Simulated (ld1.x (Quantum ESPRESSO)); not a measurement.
# Neodymium: generating and testing an ultrasoft potential

Task: generate the file, and judge it by its errors in other configurations, its logarithmic derivatives, its ghosts and its cutoff.

Method: ld1.x (Quantum ESPRESSO) 7.5, LDA (PZ), scalar-relativistic.

## (1) The atom and the settings

The settings as typed:

| Item | Value |
| --- | --- |
| element | neodymium (Nd, Z = 60) |
| type | ultrasoft |
| frozen core | [Kr] 4d10 4f3 |
| valence charge | 11 |
| reference configuration | 5s2 5p6 5d1 6s1 6p0 (charge +1) |
| partial waves | 5s (bound): rcut 1.85, rcutus 2.10 bohr; 6s (bound): rcut 1.85, rcutus 2.10 bohr; 5p (bound): rcut 2.55, rcutus 2.85 bohr; 6p (bound, empty): rcut 2.55, rcutus 2.85 bohr; 5d (bound): rcut 1.85, rcutus 2.40 bohr; 5d channel at 2.55 Ry: rcut 1.85, rcutus 2.40 bohr |
| local potential | all-electron potential smoothed inside 2.15 bohr (lloc = -2) |
| core correction | a·sin(br)/r model core inside 1.05 bohr |
| augmentation charge | PSQ, inside the norm-conserving radii |

The nodes and maxima of the atom's own shells, from an earlier all-electron run, set the scale for the radii.

All-electron outer shells of the reference configuration (LDA (PZ), scalar-relativistic, ld1.x):

```json
{"shell": "4d", "level (eV)": "-129.20", "outermost node (bohr)": "0.29", "outermost maximum (bohr)": "0.62"}
{"shell": "5s", "level (eV)": "-49.97", "outermost node (bohr)": "0.72", "outermost maximum (bohr)": "1.31"}
{"shell": "5p", "level (eV)": "-30.87", "outermost node (bohr)": "0.77", "outermost maximum (bohr)": "1.46"}
{"shell": "4f", "level (eV)": "-13.26", "outermost node (bohr)": "–", "outermost maximum (bohr)": "0.65"}
{"shell": "6s", "level (eV)": "-9.03", "outermost node (bohr)": "1.73", "outermost maximum (bohr)": "3.38"}
{"shell": "5d", "level (eV)": "-8.78", "outermost node (bohr)": "0.87", "outermost maximum (bohr)": "2.05"}
{"shell": "6p", "level (eV)": "-5.72", "outermost node (bohr)": "2.04", "outermost maximum (bohr)": "4.23"}
```

## (2) Generating the potential

Nd.in reads:

```
 &input
   title='Nd', zed=60., rel=1, dft='PZ', iswitch=3,
   config='[Xe] 4f3 5d1 6s1 6p0',
   nld=3, rlderiv=3.10, eminld=-6.0, emaxld=5.0, deld=0.02
 /
 &inputp
   pseudotype=3, tm=.true., lloc=-2, rcloc=2.15,
   nlcc=.true., rcore=1.05,
   which_augfun='PSQ', rmatch_augfun_nc=.true.,
   file_pseudopw='Nd.UPF', file_wfcaegen='ae.wfc', file_wfcncgen='nc.wfc', file_beta='beta', file_chi='chi', file_wfcusgen='us.wfc'
 /
6
5S  1  0   2.00   0.00  1.85  2.10  0.0
6S  2  0   1.00   0.00  1.85  2.10  0.0
5P  2  1   6.00   0.00  2.55  2.85  0.0
6P  3  1   0.00   0.00  2.55  2.85  0.0
5D  3  2   1.00   0.00  1.85  2.40  0.0
5D  3  2   0.00   2.55  1.85  2.40  0.0
 &test
   configts(1)='5s2 5p6 5d1 6s1 6p0'
 /
```

On the command line:

```
$ ld1.x < Nd.in > Nd.out
```

The output, Nd.out (without the banner and most projector matrices):

```text
     Program LD1 v.7.5
     --------------------------- All-electron run ----------------------------

     Nd
     scalar relativistic calculation

     atomic number is 60.00
     dft =PZ   lsd =0 sic =0 latt =0  beta=0.20 tr2=1.0E-14
     Exchange-correlation= PZ
                           (   1   1   0   0   0   0   0)
     mesh =1257 r(mesh) = 100.04854 a.u. xmin = -7.00 dx = 0.01250
     1 Ry =  13.60569312 eV, c = 137.03599908

     n l     nl                  e(Ry)          e(Ha)          e(eV)
     1 0     1S 1( 2.00)     -3187.8303     -1593.9151    -43372.6405
     2 0     2S 1( 2.00)      -516.4777      -258.2388     -7027.0369
     2 1     2P 1( 6.00)      -462.0089      -231.0044     -6285.9508
     3 0     3S 1( 2.00)      -112.8102       -56.4051     -1534.8612
     3 1     3P 1( 6.00)       -95.6321       -47.8160     -1301.1408
     4 0     4S 1( 2.00)       -23.1634       -11.5817      -315.1544
     4 1     4P 1( 6.00)       -17.5215        -8.7608      -238.3923
     3 2     3D 1(10.00)       -71.7381       -35.8690      -976.0465
     5 0     5S 1( 2.00)        -3.6727        -1.8363       -49.9696
     5 1     5P 1( 6.00)        -2.2691        -1.1346       -30.8732
     4 2     4D 1(10.00)        -9.4957        -4.7478      -129.1955
     4 3     4F 1( 3.00)        -0.9749        -0.4875       -13.2642
     5 2     5D 1( 1.00)        -0.6455        -0.3227        -8.7819
     6 0     6S 1( 1.00)        -0.6635        -0.3318        -9.0278
     6 1     6P 1( 0.00)        -0.4201        -0.2100        -5.7157

     final scf error:  7.6E-15 reached in  35 iterations

     Etot =  -19233.582931 Ry,   -9616.791466 Ha, -261686.227018 eV

     Ekin =   20467.010855 Ry,   10233.505427 Ha,  278467.868831 eV
     Encl =  -46675.986435 Ry,  -23337.993218 Ha, -635059.147649 eV
     Eh   =    7404.856057 Ry,    3702.428028 Ha,  100748.199128 eV
     Exc  =    -429.463407 Ry,    -214.731704 Ha,   -5843.147328 eV

     normalization and overlap integrals

     s(1S/1S) =  1.000000  <r> =   0.0236  <r2> =    0.0008  r(max) =   0.0151
     s(2S/2S) =  1.000000  <r> =   0.1010  <r2> =    0.0120  r(max) =   0.0857
     s(2P/2P) =  1.000000  <r> =   0.0888  <r2> =    0.0096  r(max) =   0.0693
     s(3S/3S) =  1.000000  <r> =   0.2667  <r2> =    0.0812  r(max) =   0.2449
     s(3P/3P) =  1.000000  <r> =   0.2648  <r2> =    0.0812  r(max) =   0.2389
     s(4S/4S) =  1.000000  <r> =   0.6066  <r2> =    0.4153  r(max) =   0.5659
     s(4P/4P) =  1.000000  <r> =   0.6420  <r2> =    0.4687  r(max) =   0.5875
     s(3D/3D) =  1.000000  <r> =   0.2419  <r2> =    0.0689  r(max) =   0.1956
     s(5S/5S) =  1.000000  <r> =   1.4455  <r2> =    2.3492  r(max) =   1.3076
     s(5P/5P) =  1.000000  <r> =   1.6805  <r2> =    3.2031  r(max) =   1.4632
     s(4D/4D) =  1.000000  <r> =   0.7036  <r2> =    0.5742  r(max) =   0.6176
     s(4F/4F) =  1.000000  <r> =   0.9945  <r2> =    1.2989  r(max) =   0.6493
     s(5D/5D) =  1.000000  <r> =   2.6485  <r2> =    8.2727  r(max) =   2.0506
     s(6S/6S) =  1.000000  <r> =   3.8210  <r2> =   16.3610  r(max) =   3.3809
     s(6P/6P) =  1.000000  <r> =   4.7799  <r2> =   25.6342  r(max) =   4.2340

     ------------------------ End of All-electron run ------------------------

     --------------------- Generating US pseudopotential ---------------------

      Generating local potential from pseudized AE potential:
      Matching radius rcloc =   2.1500
      Enforcing V''(0)=0 (lloc=-2)

      Local pseudo, rcloc= 2.129 Estimated cut-off energy=     7.00 Ry

      Computing core charge for nlcc:

       r > 1.06 : true rho core
       r < 1.06 : rho core = a sin(br)/r    a=  19.17  b=   2.53

      Integrated core pseudo-charge :  10.87
      Wfc-us  5S rcutus= 2.076  Estimated cut-off energy=    12.43 Ry
      Wfc-us  6S rcutus= 2.076  Estimated cut-off energy=    24.16 Ry
      Wfc-us  5P rcutus= 2.874  Estimated cut-off energy=    10.52 Ry
      Wfc-us  6P rcutus= 2.874  Estimated cut-off energy=    19.76 Ry
      Wfc-us  5D rcutus= 2.412  Estimated cut-off energy=    19.39 Ry
      Wfc-us  5D rcutus= 2.412  Estimated cut-off energy=    35.04 Ry

     Q pseudized with Bessel functions
     Expected ecutrho=     120.8066 due to l1=  2   l2=  2

     ------------------- End of pseudopotential generation -------------------

     [... the all-electron block is printed once more ...]


     Computing logarithmic derivative in   3.11717
     Computing logarithmic derivative in   3.11717
     Computing the partial wave expansion
     R is outside the sphere for l=    0 j= 0.00
     R is outside the sphere for l=    0 j= 0.00
     R is outside the sphere for l=    1 j= 0.00
     R is outside the sphere for l=    1 j= 0.00
     R is outside the sphere for l=    2 j= 0.00
     R is outside the sphere for l=    2 j= 0.00

     ---------------------- Testing the pseudopotential ----------------------

     Nd
     scalar relativistic calculation

     atomic number is 60.00   valence charge is 11.00
     dft =PZ   lsd =0 sic =0 latt =0  beta=0.20 tr2=1.0E-14
     mesh =1257 r(mesh) = 100.04854 xmin = -7.00 dx = 0.01250

     n l     nl             e AE (Ry)        e PS (Ry)    De AE-PS (Ry)
     1 0     5S   1( 2.00)       -3.67270       -3.67267       -0.00003
     2 1     5P   1( 6.00)       -2.26914       -2.26910       -0.00004
     3 2     5D   1( 1.00)       -0.64546       -0.64544       -0.00001
     2 0     6S   1( 1.00)       -0.66353       -0.66352       -0.00001
     3 1     6P   1( 0.00)       -0.42010       -0.42010        0.00000

     eps = 8.8E-16  iter =  4

     Etot =  -19233.582931 Ry,   -9616.791466 Ha, -261686.227018 eV
     Etotps =   -92.810822 Ry,     -46.405411 Ha,   -1262.755569 eV

     Ekin =      16.295830 Ry,       8.147915 Ha,     221.716065 eV
     Encl =    -130.521471 Ry,     -65.260735 Ha,   -1775.835079 eV
     Ehrt =      52.735733 Ry,      26.367867 Ha,     717.506200 eV
     Ecxc =     -32.786956 Ry,     -16.393478 Ha,    -446.089259 eV
     (Ecc =     -19.233168 Ry,      -9.616584 Ha,    -261.680583 eV)
     Epseu=       1.466041 Ry,       0.733020 Ha,      19.946504 eV

     ---------------------- End of pseudopotential test ----------------------
```

Run time: 2.7 s. Hardware: 1 thread, shared host. This counts the later configuration tests of the new file too.

All-electron and pseudo partial waves u(r) = r·R(r), from the program's wave files:

| r (bohr) | 6s AE | 6s PS | 6p AE | 6p PS |
| --- | --- | --- | --- | --- |
| 0.143 | -0.0704 | -0.1391 | 0.0703 | 0.0255 |
| 0.285 | -0.0268 | -0.2649 | 0.0225 | 0.0973 |
| 0.428 | 0.1733 | -0.3681 | -0.1314 | 0.2052 |
| 0.570 | 0.1414 | -0.4395 | -0.1327 | 0.3311 |
| 0.713 | -0.0188 | -0.4759 | -0.0320 | 0.4577 |
| 0.855 | -0.1748 | -0.4765 | 0.0871 | 0.5644 |
| 0.998 | -0.2712 | -0.4444 | 0.1817 | 0.6374 |
| 1.140 | -0.2987 | -0.3854 | 0.2366 | 0.6659 |
| 1.283 | -0.2697 | -0.3056 | 0.2534 | 0.6472 |
| 1.425 | -0.2023 | -0.2129 | 0.2391 | 0.5854 |
| 1.568 | -0.1115 | -0.1122 | 0.2014 | 0.4884 |
| 1.710 | -0.0113 | -0.0100 | 0.1486 | 0.3702 |
| 1.853 | 0.0907 | 0.0913 | 0.0862 | 0.2425 |
| 1.995 | 0.1870 | 0.1870 | 0.0197 | 0.1188 |
| 2.138 | 0.2752 | 0.2752 | -0.0481 | 0.0062 |
| 2.280 | 0.3522 | 0.3522 | -0.1139 | -0.0892 |
| 2.423 | 0.4182 | 0.4182 | -0.1767 | -0.1685 |
| 2.565 | 0.4723 | 0.4723 | -0.2347 | -0.2331 |
| 2.708 | 0.5156 | 0.5156 | -0.2878 | -0.2877 |
| 2.850 | 0.5485 | 0.5485 | -0.3350 | -0.3350 |
| 2.992 | 0.5721 | 0.5721 | -0.3767 | -0.3767 |
| 3.135 | 0.5876 | 0.5876 | -0.4130 | -0.4130 |
| 3.278 | 0.5956 | 0.5956 | -0.4437 | -0.4437 |
| 3.420 | 0.5973 | 0.5973 | -0.4691 | -0.4691 |
| 3.563 | 0.5935 | 0.5935 | -0.4896 | -0.4896 |
| 3.705 | 0.5852 | 0.5852 | -0.5054 | -0.5054 |

## (3) Transferability test

Nd.test.in reads:

```
 &input
   title='Nd', zed=60., rel=1, dft='PZ', iswitch=2,
   config='[Xe] 4f3 5d1 6s1 6p0'
 /
 &test
   file_pseudo='Nd.UPF', nconf=10,
   configts(1)='5s2 5p6 5d1 6s1 6p0',
   configts(2)='5s2 5p6 5d1 6s2 6p0',
   configts(3)='5s2 5p6 5d1 6s0 6p0',
   configts(4)='5s2 5p6 5d0 6s0 6p0',
   configts(5)='5s2 5p6 5d1 6s1.5 6p0',
   configts(6)='5s2 5p6 5d1 6s0 6p1',
   configts(7)='5s2 5p5 5d1 6s2 6p0',
   configts(8)='5s2 5p6 5d2 6s1 6p0',
   configts(9)='5s2 5p6 5d1 6s1 6p0', lsdts(9)=1,
   configts(10)='5s2 5p6 5d1 6s2 6p0', lsdts(10)=1
 /
```

On the command line:

```
$ ld1.x < Nd.test.in > Nd.test.out
```

The log of this run is not shown; its spin-polarised tests are left out, since the frozen open f shell can't follow them.

The tests as a table, with energies relative to 5s2 5p6 5d1 6s1 6p0. A star marks tests that logged a warning.

| valence configuration | charge | ΔE all-electron (eV) | error AE − PS (meV) |
| --- | --- | --- | --- |
| 5s2 5p6 5d1 6s2 6p0 | 0 | -6.469 | -0.7 |
| 5s2 5p6 5d1 6s0 6p0 | +2 | 11.703 | -11 |
| 5s2 5p6 5d0 6s0 6p0 | +3 | 31.379 | -120 |
| 5s2 5p6 5d1 6s1.5 6p0 | +0.5 | -3.862 | 0.0 |
| 5s2 5p6 5d1 6s0 6p1 | +1 | 3.332 | -56 |
| 5s2 5p5 5d1 6s2 6p0 * | +1 | 23.102 | -1023 |
| 5s2 5p6 5d2 6s1 6p0 | 0 | -5.298 | -14 |

## (4) Logarithmic derivatives

Taken from the files of the generation run. The phase is arctan(r·u′/u) with u = r·R, unwrapped, with energies in Ry. A pole is an energy at which the radial function vanishes at the test radius. The pseudo phase is shifted by a multiple of π to meet the all-electron one at the reference energy. Levels narrower than the energy grid can be missing from the poles. Left out: p, where the overlap operator is not positive , so their phases aren't trusted. The last column is the largest difference on the grid between −1 and +1 Ry.

```tsv
channel	radius (bohr)	reference (Ry)	poles AE	poles PS	window around the reference with phases within 0.05 rad (Ry)	largest difference near zero (rad)
s	3.12	-0.66	-3.63, 1.73	-3.63, 1.67	below 3.1	0.003
d	3.12	-0.65	-0.02, 4.96	-0.02, 4.75	the whole range	0.002
```

Phases (rad) along the scan:

| E (Ry) | s AE | s PS | d AE | d PS |
| --- | --- | --- | --- | --- |
| -6.00 | 1.419 | 1.419 | 1.431 | 1.431 |
| -5.48 | 1.409 | 1.409 | 1.424 | 1.424 |
| -4.96 | 1.395 | 1.395 | 1.415 | 1.415 |
| -4.44 | 1.373 | 1.373 | 1.404 | 1.404 |
| -3.92 | 1.296 | 1.296 | 1.391 | 1.391 |
| -3.40 | -1.724 | -1.724 | 1.373 | 1.373 |
| -2.88 | -1.786 | -1.786 | 1.349 | 1.349 |
| -2.36 | -1.834 | -1.835 | 1.313 | 1.312 |
| -1.84 | -1.905 | -1.905 | 1.247 | 1.246 |
| -1.32 | -2.043 | -2.043 | 1.079 | 1.078 |
| -0.80 | -2.439 | -2.439 | -0.104 | -0.104 |
| -0.28 | -3.699 | -3.700 | -1.443 | -1.444 |
| 0.24 | -4.372 | -4.374 | -1.647 | -1.648 |
| 0.76 | -4.568 | -4.571 | -1.766 | -1.769 |
| 1.28 | -4.660 | -4.665 | -1.925 | -1.928 |
| 1.80 | -4.719 | -4.727 | -2.350 | -2.356 |
| 2.32 | -4.766 | -4.780 | -3.749 | -3.750 |
| 2.84 | -4.812 | -4.843 | -4.365 | -4.366 |
| 3.36 | -4.868 | -4.952 | -4.539 | -4.542 |
| 3.88 | -4.953 | -5.362 | -4.621 | -4.626 |
| 4.40 | -5.137 | -7.324 | -4.672 | -4.681 |
| 4.92 | -5.828 | -7.697 | -4.710 | -4.727 |

## (5) Plane-wave convergence, by spherical Bessel functions

This step uses the generator's waves and projectors in a separate script. Basis: spherical Bessel functions vanishing at 20 bohr, q² up to the cutoff; potential fixed at the reference.

No cutoffs are read. The overlap operator is not positive in p (lowest eigenvalue -1.438), so the test is not defined there. The ghost test is not conclusive.

## (6) Outcome

| quantity | value |
| --- | --- |
| cutoffs | not determined |
| bound ghosts | not determined |
| largest test error (AE − PS) | -1023 meV, for 5s2 5p5 5d1 6s2 6p0 (this test logged a warning) |
| largest phase difference near zero energy, channels read | 0.003 rad |
| lowest eigenvalue of the overlap (Bessel basis) | -1.438 (p) |
| density cutoff estimated by the generator | 121 Ry |

In words: The overlap operator is not positive definite in p, so a plane-wave run would break down once the basis is large enough. By total energies transferability is poor: the largest error is 1023 meV on 23.1 eV, for 5s2 5p5 5d1 6s2 6p0. No cutoffs are read. Ghosts could not be judged. Near zero energy the phases of the channels with partial waves that could be evaluated agree within 0.003 rad. These are tests on the free atom; a crystal test is still owed.
